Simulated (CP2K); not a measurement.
# InHCl2O (InCl2(OH)): GFN1-xTB

Aim: the energy difference between two shapes of InHCl2O (InCl2(OH)) at GFN1-xTB, from 2 runs. 

Program for the calculation: CP2K 2026.2.

3 further runs of the same task are left out: 3 set aside as unsound or not needed.

## (1) Starting point

InHCl2O has 5 atoms, charge 0, and is taken as a singlet. SMILES: `[OH][In]([Cl])[Cl]`. Geometry: a GFN2-xTB relaxation, a rough one for these elements and not checked as a minimum.

Bond lengths: In1–Cl2 2.276 Å, In1–Cl3 2.297 Å, In1–O4 1.951 Å, O4–H5 0.958 Å. Angles: Cl2–In1–Cl3 126.9°, Cl2–In1–O4 118.0°, Cl3–In1–O4 115.1°, In1–O4–H5 112.4°.

## (2) Energy and gradient at GFN1-xTB

Contents of molecule.inp:

```
&GLOBAL
   PROJECT molecule
   RUN_TYPE ENERGY_FORCE
   PRINT_LEVEL MEDIUM
&END GLOBAL

&FORCE_EVAL
   METHOD Quickstep
   &DFT
      &QS
         METHOD XTB
         EPS_DEFAULT 1.0E-10
         &XTB
            GFN_TYPE TBLITE
            &TBLITE
               METHOD GFN1
            &END TBLITE
            CHECK_ATOMIC_CHARGES F
         &END XTB
      &END QS
      &POISSON
         PERIODIC NONE
         POISSON_SOLVER ANALYTIC
      &END POISSON
      &SCF
         SCF_GUESS ATOMIC
         EPS_SCF 1.0E-06
         MAX_SCF 150
         ADDED_MOS 4
         &DIAGONALIZATION
            ALGORITHM STANDARD
         &END DIAGONALIZATION
         &MIXING
            METHOD DIRECT_P_MIXING
            ALPHA 0.4
         &END MIXING
         &SMEAR ON
            METHOD FERMI_DIRAC
            ELECTRONIC_TEMPERATURE [K] 300
         &END SMEAR
      &END SCF
      # extra output
      &PRINT
         &MOMENTS
            PERIODIC F
            REFERENCE COM
            MAX_MOMENT 1
         &END MOMENTS
         &MO ON
            ENERGIES T
            OCCUPATION_NUMBERS T
            NDIGITS 6
            &EACH
               QS_SCF 0
            &END EACH
            ADD_LAST NUMERIC
         &END MO
         &HIRSHFELD OFF
         &END HIRSHFELD
      &END PRINT
   &END DFT
   &SUBSYS
      # vacuum box
      &CELL
         ABC 14 13.5 10.7
         PERIODIC NONE
      &END CELL
      &COORD
         SCALED T
         In   0.48122857   0.50120815   0.49584860
         Cl   0.64199714   0.51209481   0.46734766
         Cl   0.37383714   0.62985852   0.49829065
         O    0.42587714   0.37014148   0.52153832
         H    0.35800286   0.37251481   0.53265234
      &END COORD
   &END SUBSYS
   &PRINT
      &FORCES ON
      &END FORCES
   &END PRINT
&END FORCE_EVAL
```

Started as:

```sh
$ OMP_NUM_THREADS=1 cp2k.psmp -i molecule.inp -o molecule.out
```

The log of the run:

```text
CP2K| version string:                                       CP2K version 2026.2
[...]
 GLOBAL| Method name                                                        CP2K
[...]
 GLOBAL| Run type                                                   ENERGY_FORCE
[...]
                             - Atoms:                                          5
[...]
                             - Spherical basis functions:                     33
[...]
 Number of electrons:                                                         24
[...]
  *** SCF run converged in    14 steps ***
[...]
  Fermi energy:                                                -0.31256284332481
[...]
 TB_DIPOLE| Moment [Debye]         -0.68567028       0.69619934       0.01549188
 TB_DIPOLE| Derivative [a.u.]       0.00000000       0.00000000       0.00000000
[...]
 ENERGY| Total FORCE_EVAL ( QS ) energy [hartree]            -15.340798028900888
 FORCES| Atomic forces [hartree/bohr]
 FORCES|   Atom     x               y               z               |f|
 FORCES|      1 -1.57973680E-03 -1.47017982E-03  3.53386240E-04   2.18675076E-03
 FORCES|      2  4.53120013E-03  8.28312216E-04 -6.68166349E-04   4.65449482E-03
 FORCES|      3 -1.81046253E-03  3.33305166E-03 -9.34166935E-05   3.79417113E-03
 FORCES|      4  1.73865369E-03 -2.15490893E-03 -1.85137067E-05   2.76891530E-03
 FORCES|      5 -2.87965449E-03 -5.36275124E-04  4.26710509E-04   2.96008156E-03
 FORCES| Sum    -8.32667268E-17  1.14925430E-17  2.16298333E-17
 FORCES| Total atomic force                                       8.67944470E-17
[...]
```

Wall time 0.47 s (1 thread of Arm Neoverse N1, shared host); peak memory 0.14 GiB.

## (3) The distorted shape at the same level

Contents of qs.inp:

```
&FORCE_EVAL
 METHOD QUICKSTEP
 &DFT
  CHARGE 0
  MULTIPLICITY 1
  # Quickstep
  &QS
   METHOD XTB
   EPS_DEFAULT 1.0E-10
   &XTB
    GFN_TYPE TBLITE
    &TBLITE
     METHOD GFN1
    &END
    CHECK_ATOMIC_CHARGES F
   &END
  &END
  # isolated system
  &POISSON
   PERIODIC NONE
   POISSON_SOLVER ANALYTIC
  &END
  &SCF
   SCF_GUESS ATOMIC
   EPS_SCF 1.0E-06
   MAX_SCF 150
   ADDED_MOS 4
   &DIAGONALIZATION
    ALGORITHM STANDARD
   &END
   &MIXING
    METHOD DIRECT_P_MIXING
    ALPHA 0.4
   &END
   &SMEAR ON
    METHOD FERMI_DIRAC
    ELECTRONIC_TEMPERATURE [K] 300
   &END
  &END
  # extra output
  &PRINT
   &MOMENTS
    PERIODIC F
    REFERENCE COM
    MAX_MOMENT 1
   &END
   &MO ON
    ENERGIES T
    OCCUPATION_NUMBERS T
    NDIGITS 6
    &EACH
     QS_SCF 0
    &END
    ADD_LAST NUMERIC
   &END
   &HIRSHFELD OFF
   &END
  &END
 &END
 # atoms, cell and kinds
 &SUBSYS
  &CELL
   ABC [angstrom] 14 13.6 10.6
   PERIODIC NONE
  &END
  &COORD
   SCALED T
   In   0.48980221   0.50440879   0.49271377
   Cl   0.64457821   0.51429651   0.47016142
   Cl   0.36624486   0.63326827   0.50265415
   O    0.42417321   0.36968511   0.52983858
   H    0.35542179   0.36673173   0.52665953
  &END
 &END
 # extra output
 &PRINT
  &FORCES ON
  &END
 &END
&END

&GLOBAL
 PROJECT_NAME qs
 RUN_TYPE ENERGY_FORCE
 PRINT_LEVEL MEDIUM
&END
```

Started as:

```sh
$ OMP_NUM_THREADS=1 cp2k.psmp -i qs.inp > qs.out 2>&1
```

The log of the run:

```text
CP2K| version string:                                       CP2K version 2026.2
[...]
 GLOBAL| Method name                                                        CP2K
[...]
 GLOBAL| Run type                                                   ENERGY_FORCE
[...]
                             - Atoms:                                          5
[...]
                             - Spherical basis functions:                     33
[...]
 Number of electrons:                                                         24
[...]
  *** SCF run converged in    16 steps ***
[...]
  Fermi energy:                                                -0.33769838923006
[...]
 TB_DIPOLE| Moment [Debye]          1.07331287       0.52634472      -0.65203462
 TB_DIPOLE| Derivative [a.u.]       0.00000000       0.00000000       0.00000000
[...]
 ENERGY| Total FORCE_EVAL ( QS ) energy [hartree]            -15.328656277915288
 FORCES| Atomic forces [hartree/bohr]
 FORCES|   Atom     x               y               z               |f|
 FORCES|      1 -7.52270690E-02 -5.72519327E-03  1.07715358E-02   7.62096826E-02
 FORCES|      2  4.15177624E-02  2.68046810E-03 -4.42271397E-03   4.18386174E-02
 FORCES|      3  1.91681272E-02 -1.63468009E-02 -1.64877905E-03   2.52458605E-02
 FORCES|      4  1.07457487E-02  1.53517531E-02 -4.59406855E-03   1.92938567E-02
 FORCES|      5  3.79543062E-03  4.03977298E-03 -1.05974265E-04   5.54403192E-03
 FORCES| Sum    -1.07552856E-16  1.47451495E-17  1.01779479E-17
 FORCES| Total atomic force                                       1.09034980E-16
[...]
```

Run time: 0.47 s. Hardware: 1 thread of Arm Neoverse N1, shared host; peak memory 0.14 GiB.

## (4) Results

At GFN1-xTB:

| quantity | value |
| --- | --- |
| first shape: total energy | -15.34080 Eh |
| first shape: dipole moment (from atomic charges alone) | 0.98 D |
| first shape: HOMO energy | -12.57 eV |
| first shape: LUMO energy | -7.61 eV |
| first shape: HOMO–LUMO gap | 4.96 eV |
| first shape: largest force on an atom | 0.239 eV/Å |
| distorted shape: total energy | -15.32866 Eh |
| distorted shape: dipole moment (from atomic charges alone) | 1.36 D |
| distorted shape: HOMO energy | -12.35 eV |
| distorted shape: LUMO energy | -8.29 eV |
| distorted shape: HOMO–LUMO gap | 4.06 eV |
| distorted shape: largest force on an atom | 3.919 eV/Å |
| energy change with the atoms displaced | 0.330 eV |

What this shows: With the atoms displaced the energy rises by 0.33 eV (7.6 kcal/mol). The first shape isn't relaxed at this level, so the change isn't measured from a minimum. The dipole (first shape) comes from point charges on the atoms alone, without atomic dipoles, so it is partial. The dipole (distorted shape) comes from point charges on the atoms alone, without atomic dipoles, so it is partial.
